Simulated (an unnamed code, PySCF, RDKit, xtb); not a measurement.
# C2HFMgO: from the formula to a structure, part 2 of 2

Task: start from the formula C2HFMgO, draw up candidate structures, narrow them down in stages, and characterise the one that lies lowest at 298.15 K.

xtb, the unnamed code and PySCF; isolated molecules.

### 11 Putting it together

Energies in kcal/mol from c393; G adds the thermal terms to the CCSD(T)/def2-TZVP energy. The columns left of the relaxed level are at the tight-binding geometries.

```
label           SMILES     spin  GFN2-xTB  HF/STO-3G  r2SCAN-D4/def2-SVP  PBE0-D3(BJ)/def2-SVP  HF/def2-TZVP  MP2/def2-TZVP  CCSD(T)/def2-TZVP     G  share at equilibrium     T1
 c393  O=C=[CH][Mg][F]  singlet       0.0        0.0                 0.0                   0.0           0.0            0.0                0.0   0.0               100.0 %  0.015
c762a    C#C[O][Mg][F]  singlet       4.3        4.0                24.3                  15.1           9.9           11.6               12.1  12.8               < 0.1 %  0.013
```

Lowest found: c393, `O=C=[CH][Mg][F]`, a singlet of point group Cs. Bond lengths: C1–C2 1.309 Å, C2–Mg4 2.031 Å, F3–Mg4 1.760 Å, C1–O5 1.166 Å, C2–H6 1.095 Å. Angles: C1–C2–Mg4 121.3°, C2–C1–O5 176.4°, C2–Mg4–F3 178.2°, C1–C2–H6 117.4°, Mg4–C2–H6 121.4°.

```xyz
6

C    -0.5360    1.1762   -1.1148
C    -0.6103   -0.1282   -1.0275
F     1.6023   -2.1197    1.3194
Mg    0.5882   -1.1697    0.2396
O    -0.4170    2.3355   -1.1422
H    -1.3433   -0.6345   -1.6645
```

### 12 Density, orbitals and dipole (PBE0/def2-TZVPD)

Input file input.yaml:

```yaml
crystal:
  periodic: [false, false, false]
  atoms:
    - symbol: C
      position_ang: [-0.535954, 1.176165, -1.114817]
    - symbol: C
      position_ang: [-0.610324, -0.128200, -1.027454]
    - symbol: F
      position_ang: [1.602347, -2.119692, 1.319419]
    - symbol: Mg
      position_ang: [0.588244, -1.169693, 0.239644]
    - symbol: O
      position_ang: [-0.417049, 2.335538, -1.142177]
    - symbol: H
      position_ang: [-1.343285, -0.634500, -1.664476]
basis:
  gaussian:
    orbitals: def2-TZVPD
hamiltonian:
  xc: {name: PBE0}
output:
  forces: true
  orbitals: {seedname: orbitals}
```

Run with:

```console
$ dft run input.yaml --threads 2 --pin off --max-ram 4350MiB --events-out events.jsonl --progress --plain --runs-dir runs
```

The log of the run, shortened:

```text
Warning: RAYON_NUM_THREADS=2 ignored (pool sized by the plan → 2); use --threads N
Functional definition: PBE0
  name "PBE0"
[...]
1088 factors; their error is unknown
[...]
mean field -12292.58664530 eV, -451.7442270004 hartree, gradient 1.9e-5 eV, S^2 0.000000; 0 other end points of the search recorded, 0 dependent functions left out
[...]
reference -12292.58669524 eV, -451.7442288356 hartree; 21, 21 occupied and 177, 177 virtual orbitals, 1088 factors
Total energy: -12292.58669524 eV, -451.7442288356 hartree
Atom 0 at    -0.535954     1.176165    -1.114817 Å, force    -0.033102    -0.297649     0.004339 eV/Å
Atom 1 at    -0.610324    -0.128200    -1.027454 Å, force    -0.130923     0.371159    -0.170047 eV/Å
Atom 2 at     1.602347    -2.119692     1.319419 Å, force    -0.097134     0.083018    -0.102250 eV/Å
Atom 3 at     0.588244    -1.169693     0.239644 Å, force     0.056698    -0.020793     0.056177 eV/Å
Atom 4 at    -0.417049     2.335538    -1.142177 Å, force    -0.019326    -0.330181     0.021867 eV/Å
Atom 5 at    -1.343285    -0.634500    -1.664476 Å, force     0.223786     0.194447     0.189915 eV/Å
Dipole moment:    -0.238238    -0.224203    -0.199310 e Å
```

It took 13 s on 2 threads of Intel Xeon at 2.50GHz (Skylake/Cascade Lake), shared host; peak memory 0.42 GiB.

### 13 Frequencies after a tight-binding relaxation (GFN2-xTB)

Input file start.xyz:

```xyz
6
c393
C     -0.535954     1.176165    -1.114817
C     -0.610324    -0.128200    -1.027454
F      1.602347    -2.119692     1.319419
Mg     0.588244    -1.169693     0.239644
O     -0.417049     2.335538    -1.142177
H     -1.343285    -0.634500    -1.664476
```

Run with:

```console
$ xtb start.xyz --gfn 2 --ohess tight
```

The log of the run, shortened:

```text
* xtb version 6.7.1
[...]
          :  # basis functions                  27          :
[...]
          :  # electrons                        24          :
[...]
          :  Hamiltonian                  GFN2-xTB          :
[...]
          :  net charge                          0          :
          :  unpaired electrons                  0          :
[...]
   *** convergence criteria satisfied after 16 iterations ***
[...]
   *** GEOMETRY OPTIMIZATION CONVERGED AFTER 30 ITERATIONS ***
[...]
   *** convergence criteria satisfied after 3 iterations ***
[...]
         ::                     SUMMARY                     ::
         :::::::::::::::::::::::::::::::::::::::::::::::::::::
         :: total energy             -14.149749674090 Eh    ::
         :: gradient norm              0.000363483367 Eh/a0 ::
         :: HOMO-LUMO gap              2.033809389019 eV    ::
         ::.................................................::
         :: SCC energy               -14.302423831307 Eh    ::
         :: -> isotropic ES            0.098129570133 Eh    ::
         :: -> anisotropic ES          0.005521395659 Eh    ::
         :: -> anisotropic XC          0.002661166795 Eh    ::
         :: -> dispersion             -0.002706208160 Eh    ::
         :: repulsion energy           0.152674157217 Eh    ::
         :: add. restraining           0.000000000000 Eh    ::
         :: total charge              -0.000000000000 e     ::
         :::::::::::::::::::::::::::::::::::::::::::::::::::::
[...]
        12        2.0000           -0.3997698             -10.8783 (HOMO)
        13                         -0.3250289              -8.8445 (LUMO)
[...]
     #   Z          covCN         q      C6AA      α(0)
     1   6 C        2.319     0.239    24.189     7.990
     2   6 C        2.712    -0.209    33.529     9.478
     3   9 F        0.639    -0.376    13.258     4.297
     4  12 Mg       1.926     0.471   105.396    23.950
     5   8 O        0.856    -0.244    18.802     5.814
     6   1 H        0.927     0.119     1.618     1.989
[...]
          | TOTAL ENERGY              -14.149749674086 Eh   |
          | TOTAL ENTHALPY            -14.119130700282 Eh   |
          | TOTAL FREE ENERGY         -14.158077200467 Eh   |
          | GRADIENT NORM               0.000363664533 Eh/α |
[...]
```

### 14 Electronic excitations (TD-CAM-B3LYP/def2-SVPD)

An in-house driver calls PySCF's response routines at TD-CAM-B3LYP/def2-SVPD; it has no typed input.

The log of the run:

```text
coarse grid: 6592 points
cycle   1  E = -451.4471254082  dE =  5.285e-01  |g| = 9.184e-01  |ddm| = 3.479e+00
cycle   2  E = -451.1992595912  dE =  2.479e-01  |g| = 1.560e+00  |ddm| = 1.960e+00
cycle   3  E = -451.6126763226  dE = -4.134e-01  |g| = 1.318e-01  |ddm| = 1.152e+00
cycle   4  E = -451.6161420829  dE = -3.466e-03  |g| = 6.714e-02  |ddm| = 1.831e-01
cycle   5  E = -451.6171934719  dE = -1.051e-03  |g| = 1.832e-02  |ddm| = 8.139e-02
cycle   6  E = -451.6172569172  dE = -6.345e-05  |g| = 5.753e-03  |ddm| = 1.681e-02
cycle   7  E = -451.6172650760  dE = -8.159e-06  |g| = 1.595e-03  |ddm| = 8.550e-03
final grid: 62136 points
cycle   8  E = -451.6781077510  dE = -1.635e-05  |g| = 1.938e-03  |ddm| = 3.754e-02
cycle   9  E = -451.6781071426  dE =  6.084e-07  |g| = 2.731e-03  |ddm| = 4.828e-03
cycle  10  E = -451.6781087533  dE = -1.611e-06  |g| = 3.998e-04  |ddm| = 2.609e-03
cycle  11  E = -451.6781087831  dE = -2.981e-08  |g| = 2.437e-04  |ddm| = 5.985e-04
cycle  12  E = -451.6781087968  dE = -1.369e-08  |g| = 3.461e-05  |ddm| = 2.868e-04
cycle  13  E = -451.6781087973  dE = -4.947e-10  |g| = 1.327e-05  |ddm| = 6.881e-05
converged SCF energy = -451.6781087973

Static polarisability (au): isotropic 46.443, principal 35.645 39.114 64.571

Singlet excitations
state   eV       nm        f      main configurations
  1   4.0723    304.5   0.01254   H->L 0.64, H->L+3 0.17, H->L+4 0.12
  2   4.8604    255.1   0.01379   H->L+1 0.37, H->L 0.28, H->L+3 0.27
  3   5.7680    215.0   0.03652   H->L+2 0.73, H-1->L 0.09, H->L+5 0.08
  4   5.8420    212.2   0.00317   H->L+1 0.52, H->L+3 0.24
  5   6.6345    186.9   0.00979   H->L+4 0.56, H->L+3 0.22, H->L+7 0.13
  6   6.9040    179.6   0.39034   H-1->L 0.81, H->L+2 0.14
  7   7.1378    173.7   0.00530   H-1->L+1 0.29, H->L+9 0.17, H->L+5 0.17
  8   7.3935    167.7   0.02155   H-2->L 0.89

Triplet excitations (Tamm-Dancoff, eV): 3.8156 4.5854 4.9207
```

The roots found:

```csv
excited state,energy (eV),strength
1,4.072,0.0125
2,4.860,0.0138
3,5.768,0.0365
4,5.842,0.0032
5,6.635,0.0098
6,6.904,0.3903
7,7.138,0.0053
8,7.394,0.0215
```

### 15 NMR shieldings (GIAO PBE0/pcSseg-1)

An in-house driver calls PySCF's response routines at GIAO PBE0/pcSseg-1; it has no typed input.

The log of the run:

```text
coarse grid: 6592 points
cycle   1  E = -451.3780198510  dE =  5.537e-01  |g| = 9.681e-01  |ddm| = 2.554e+00
cycle   2  E = -450.9701871437  dE =  4.078e-01  |g| = 1.833e+00  |ddm| = 1.872e+00
cycle   3  E = -451.5347378695  dE = -5.646e-01  |g| = 2.450e-01  |ddm| = 1.342e+00
cycle   4  E = -451.5473815310  dE = -1.264e-02  |g| = 1.064e-01  |ddm| = 2.474e-01
cycle   5  E = -451.5497330439  dE = -2.352e-03  |g| = 3.457e-02  |ddm| = 9.090e-02
cycle   6  E = -451.5499559433  dE = -2.229e-04  |g| = 5.785e-03  |ddm| = 2.550e-02
cycle   7  E = -451.5499603672  dE = -4.424e-06  |g| = 3.259e-03  |ddm| = 5.639e-03
cycle   8  E = -451.5499628125  dE = -2.445e-06  |g| = 1.796e-04  |ddm| = 2.727e-03
final grid: 62136 points
cycle   9  E = -451.5956609885  dE = -6.091e-06  |g| = 1.080e-02  |ddm| = 1.216e-02
cycle  10  E = -451.5955839755  dE =  7.701e-05  |g| = 2.274e-02  |ddm| = 1.960e-02
cycle  11  E = -451.5956812163  dE = -9.724e-05  |g| = 1.705e-03  |ddm| = 1.444e-02
cycle  12  E = -451.5956818284  dE = -6.121e-07  |g| = 3.968e-04  |ddm| = 1.560e-03
cycle  13  E = -451.5956818555  dE = -2.709e-08  |g| = 9.407e-05  |ddm| = 2.634e-04
cycle  14  E = -451.5956818574  dE = -1.915e-09  |g| = 3.245e-05  |ddm| = 1.027e-04
cycle  15  E = -451.5956818577  dE = -2.724e-10  |g| = 6.522e-06  |ddm| = 2.547e-05
converged SCF energy = -451.5956818577

GIAO shielding tensors (ppm)
atom      isotropic    diamagn.    paramagn.     s11        s22        s33       span
  0 C        9.377     256.940    -247.563   -106.179    -82.534    216.844    323.023
  1 C      208.398     264.625     -56.227    160.129    196.982    268.084    107.955
  2 F      411.021     474.416     -63.395    368.297    380.768    483.997    115.700
  3 Mg     500.934     709.427    -208.492    393.345    415.432    694.027    300.682
  4 O       62.578     401.116    -338.538   -132.317     89.558    230.493    362.811
  5 H       30.385      28.887       1.499     24.955     27.798     38.402     13.448
```

Isotropic shieldings, averaged over atoms that the bond graph makes equivalent (absolute, not shifts):

| atoms | shielding (ppm) |
| --- | --- |
| C1 | 9.4 |
| C2 | 208.4 |
| F3 | 411.0 |
| Mg4 | 500.9 |
| O5 | 62.6 |
| H6 | 30.39 |

### 16 The cation at the same geometry (PBE0/def2-TZVPD)

Input file input.yaml:

```yaml
crystal:
  periodic: [false, false, false]
  atoms:
    - {symbol: C, position_ang: [-0.535954, 1.176165, -1.114817]}
    - {symbol: C, position_ang: [-0.610324, -0.128200, -1.027454]}
    - {symbol: F, position_ang: [1.602347, -2.119692, 1.319419]}
    - {symbol: Mg, position_ang: [0.588244, -1.169693, 0.239644]}
    - {symbol: O, position_ang: [-0.417049, 2.335538, -1.142177]}
    - {symbol: H, position_ang: [-1.343285, -0.634500, -1.664476]}
basis:
  gaussian: {orbitals: def2-TZVPD}
total_charge: 1
magnetization: {spin_polarized: true, initial_magnetization: 1}
hamiltonian: {xc: {name: PBE0}}
```

Run with:

```console
$ dft run input.yaml --threads 2 --pin off --max-ram 4350MiB --events-out events.jsonl --progress --plain --runs-dir runs
```

The log of the run:

```text
Warning: RAYON_NUM_THREADS=2 ignored (pool sized by the plan → 2); use --threads N
[... 2 set-up lines as earlier in the session ...]
  parameter a = 0.25
  parameter kappa = 0.804
  parameter beta = 0.06672455060314922
  exchange = (1 - a)*pbe_x(kappa = kappa, mu = beta*pi^2/3) + a*exact_x
  correlation = pbe_c(beta = beta)
1088 factors; their error is unknown
mean field evaluation 1: about -12269.9385 eV, gradient 6.5e1 eV
mean field evaluation 2: about -12107.6114 eV, gradient 1.9e2 eV
mean field evaluation 4: about -12282.0908 eV, gradient 2.0e1 eV
mean field evaluation 8: about -12283.2664 eV, gradient 1.9e-1 eV
mean field evaluation 16: about -12283.3238 eV, gradient 2.8e-3 eV
mean field -12283.32382704 eV, -451.4038247079 hartree, gradient 4.5e-5 eV, S^2 0.761697; 0 other end points of the search recorded, 0 dependent functions left out
reference -12283.32387336 eV, -451.4038264102 hartree; 21, 20 occupied and 177, 178 virtual orbitals, 1088 factors
Total energy: -12283.32387336 eV, -451.4038264102 hartree
```

Wall time 19 s (2 threads of Intel Xeon at 2.50GHz (Skylake/Cascade Lake), shared host); peak memory 0.51 GiB.

Difference from the parent: 9.26 eV.

### 17 The anion at the same geometry (PBE0/def2-TZVPD)

input.yaml: that of step 16 with these lines changed.

```diff
@@ -11,4 +11,5 @@
   gaussian: {orbitals: def2-TZVPD}
-total_charge: 1
+scf: {lower_state_search: off}
 magnetization: {spin_polarized: true, initial_magnetization: 1}
-hamiltonian: {xc: {name: PBE0}}
+hamiltonian: {xc: pbe0}
+total_charge: -1
```

Run with:

```console
$ dft run input.yaml --threads 2 --pin off --max-ram 4350MiB --events-out events.jsonl --progress --plain --runs-dir runs
```

The log of the run, shortened:

```text
Warning: RAYON_NUM_THREADS=2 ignored (pool sized by the plan → 2); use --threads N
[... 2 set-up lines as earlier in the session ...]
[...]
1088 factors; their error is unknown
[...]
mean field -12292.82305984 eV, -451.7529150745 hartree, gradient 5.8e-6 eV, S^2 0.751403; 0 other end points of the search recorded, 0 dependent functions left out
reference -12292.82309831 eV, -451.7529164882 hartree; 22, 21 occupied and 176, 177 virtual orbitals, 1088 factors
Total energy: -12292.82309831 eV, -451.7529164882 hartree
Checks for a lower state left out: stability, starts, cluster_reference, orbital_swaps, neighbouring_geometries, increment
```

It took 14 s on 2 threads of Intel Xeon at 2.50GHz (Skylake/Cascade Lake), shared host; peak memory 0.48 GiB.

Parent less the species with the added electron: 0.24 eV.

### 18 The triplet at the same geometry (PBE0/def2-TZVPD)

input.yaml: that of step 17 with these lines changed.

```diff
@@ -10,6 +10,8 @@
 basis:
-  gaussian: {orbitals: def2-TZVPD}
-scf: {lower_state_search: off}
-magnetization: {spin_polarized: true, initial_magnetization: 1}
-hamiltonian: {xc: pbe0}
-total_charge: -1
+  gaussian:
+    orbitals: def2-TZVPD
+magnetization:
+  spin_polarized: true
+  initial_magnetization: 2
+hamiltonian:
+  xc: pbe0
```

Run with:

```console
$ dft run input.yaml --threads 2 --pin off --max-ram 4350MiB --events-out events.jsonl --progress --plain --runs-dir runs
```

The log of the run, shortened:

```text
Warning: RAYON_NUM_THREADS=2 ignored (pool sized by the plan → 2); use --threads N
[... 7 set-up lines as earlier in the session ...]
1088 factors; their error is unknown
mean field evaluation 1: about -12281.2769 eV, gradient 4.4e1 eV
mean field evaluation 2: about -12265.8731 eV, gradient 7.9e1 eV
mean field evaluation 4: about -12288.6017 eV, gradient 6.6e0 eV
mean field evaluation 8: about -12288.7909 eV, gradient 2.2e-1 eV
mean field evaluation 16: about -12288.8478 eV, gradient 2.8e-3 eV
mean field evaluation 32: about -12288.1424 eV, gradient 6.8e0 eV
mean field -12288.84781915 eV, -451.6068276737 hartree, gradient 3.4e-5 eV, S^2 2.012417; 4 other end points of the search recorded, 0 dependent functions left out
reference -12288.84786782 eV, -451.6068294622 hartree; 22, 20 occupied and 176, 178 virtual orbitals, 1088 factors
Total energy: -12288.84786782 eV, -451.6068294622 hartree
```

It took 36 s on 2 threads of Intel Xeon at 2.50GHz (Skylake/Cascade Lake), shared host; peak memory 0.52 GiB.

It lies 3.74 eV above the singlet.

### 19 Stability of the closed-shell solution (PBE0/def2-SVP)

Input file input.xyz:

```xyz
6

C     -0.535954     1.176165    -1.114817
C     -0.610324    -0.128200    -1.027454
F      1.602347    -2.119692     1.319419
Mg     0.588244    -1.169693     0.239644
O     -0.417049     2.335538    -1.142177
H     -1.343285    -0.634500    -1.664476
```

Input file input.py:

```python
from pyscf import gto, dft

mol = gto.M(
    atom='input.xyz',
    max_memory=3100,
    verbose=3,
    charge=0,
    spin=0,
    basis='def2-svp',
)

myscf = dft.RKS(mol)
myscf.xc = 'pbe0'
myscf = myscf.density_fit(auxbasis='def2-universal-jkfit')
myscf.max_cycle = 100
myscf.grids.level = 3
myscf.kernel()
if not myscf.converged:
    myscf = myscf.newton().run(myscf.mo_coeff, myscf.mo_occ)

e_tot = myscf.e_tot
print('E(%s) = %.9f' % ('PBE0', e_tot))
mo_i, mo_e, stable_i, stable_e = myscf.stability(internal=True, external=True, return_status=True)
print('stable: internal', stable_i, 'external', stable_e)
```

Run with:

```console
$ OMP_NUM_THREADS=2 python input.py
```

The log of the run:

```text
converged SCF energy = -451.372814957236
E(PBE0) = -451.372814957
<class 'pyscf.df.df_jk.DFRKS'> wavefunction is stable in the internal stability analysis
<class 'pyscf.df.df_jk.DFRKS'> wavefunction is stable in the real -> complex stability analysis
<class 'pyscf.df.df_jk.DFRKS'> wavefunction is stable in the RHF/RKS -> UHF/UKS stability analysis
stable: internal True external True
```

### 20 What came out

The summary covers parts 1 to 2.

| quantity | value |
| --- | --- |
| lowest structure found | O=C=[CH][Mg][F], singlet, Cs |
| next finalist | C#C[O][Mg][F], singlet, 12.8 kcal/mol higher in G |
| share at equilibrium, among the finalists | 100.0 % |
| funnel | 75 starts, 49 minima at GFN2-xTB, 12 screening runs, 3 relaxed, 2 ranked |
| harmonic wavenumbers, lowest and highest (PBE0-D3(BJ)/def2-SVP) | 74 and 3218 cm⁻¹ |
| rotational constants, same geometry | 0.6785, 0.04952, 0.04615 cm⁻¹ |
| dipole moment (PBE0/def2-TZVPD) | 1.84 D |
| HOMO energy (PBE0/def2-TZVPD) | -6.97 eV |
| LUMO energy (PBE0/def2-TZVPD) | -1.54 eV |
| HOMO–LUMO gap (PBE0/def2-TZVPD) | 5.43 eV |
| lowest excitation (TD-CAM-B3LYP/def2-SVPD) | 4.07 eV (f = 0.013) |
| strongest of the states computed, same level | 6.90 eV (f = 0.390) |
| lowest triplet excitation, same level, Tamm-Dancoff | 3.82 eV |
| vertical ionisation energy | 9.26 eV |
| vertical electron affinity | 0.24 eV |
| vertical triplet less singlet | +3.74 eV |

In words: The lowest structure found is `O=C=[CH][Mg][F]`. The margin of 12.8 kcal/mol over the next finalist is beyond the usual error of the last level; it says nothing of structures that weren't ranked. GFN2-xTB, HF/STO-3G, r2SCAN-D4/def2-SVP, PBE0-D3(BJ)/def2-SVP, HF/def2-TZVP and MP2/def2-TZVP already put its bonding pattern lowest among the structures in one piece. The search is not exhaustive (a finite list of starts, one conformer a finalist), so a lower isomer can't be ruled out. Patterns outside the rules of the enumeration were met only by chance. Bonds to the alkali or alkaline-earth atom are largely ionic, and its place along soft bends is ill-defined. The lowest isomer need not be the one that is made and kept in a bottle, which depends on barriers.
